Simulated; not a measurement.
Run this with the Python package of the program (0.2.0) and show what comes out.

The script, `methods.py`:
```python
# -*- coding: utf-8 -*-
"""One geometry of H3SSn, method by method."""

from pathlib import Path

import dft as az
import numpy as np


def main():
    mol = (
        az.Crystal.molecule()
        .atom("S", [1.0378, -0.8553, 1.128])
        .atom("Sn", [-0.0511, 0.3995, -0.6984])
        .atom("H", [0.3205, -2.0081, 0.7315])
        .atom("H", [-1.7144, 0.3189, -0.5438])
        .atom("H", [0.457, 2.0714, -0.6587])
    )

    job = mol.calculation().basis(gaussian="def2-SVP").spin("collinear", total=1)

    print("functional    E (Ha)        dipole (D)   HOMO (eV)  LUMO (eV)")
    for name in ["lda", "b3lyp", "revpbe", "hf"]:
        data = job.functional(name).forces().orbitals().run(threads=1, pin="off", runs_dir="runs").report
        lines = Path(data["orbitals_path"]).read_text().splitlines()
        field_of = lambda key: [line.split("=")[1].strip() for line in lines if line.startswith(key)]
        orbitals = [(27.211386 * float(e), s, float(n)) for e, s, n in zip(field_of("Ene="), field_of("Spin="), field_of("Occup="))]
        homo = max(e for e, _, n in orbitals if n > 0.5)
        lumo = min(e for e, _, n in orbitals if n < 0.5)
        dipole = 4.803205 * np.linalg.norm(data["charge_distribution"]["dipole_moment_e_ang"])
        print(f"{name:10s} {data['free_energy_ev'] / 27.211386246:14.6f} {dipole:9.3f} {homo:11.3f} {lumo:10.3f}")


if __name__ == "__main__":
    main()
```

```console
$ python methods.py
functional    E (Ha)        dipole (D)   HOMO (eV)  LUMO (eV)
lda           -612.391623     1.254      -4.872     -4.186
b3lyp         -614.229803     1.392      -5.653     -3.448
revpbe        -614.112408     1.360      -4.844     -3.812
hf            -612.479572     1.988      -8.462      0.306
```

Reading the output:
- Total energies depend on the basis set; only differences at equal settings carry meaning.
- The geometry is a force-field or estimated start, not a minimum of this method, and the basis set is short of its limit. A lower total doesn't mark the better method: functionals have no common bound, and MP2 and coupled cluster aren't variational.
- def2 sets replace the cores of elements past krypton by effective core potentials.
- The species is open-shell (spin multiplicity 2).
- b3lyp holds the VWN-RPA fit, as in Gaussian; the form of ORCA and Turbomole is b3lyp5.
- Levels such as HOMO and LUMO are orbital energies: with these approximate functionals they aren't the ionisation energy and electron affinity, and their gap isn't the fundamental gap.
- Wall time of the script: 4.9 s on 1 thread of Intel(R) Xeon(R) Processor @ 2.30GHz, on a shared host, peak memory 0.26 GiB.
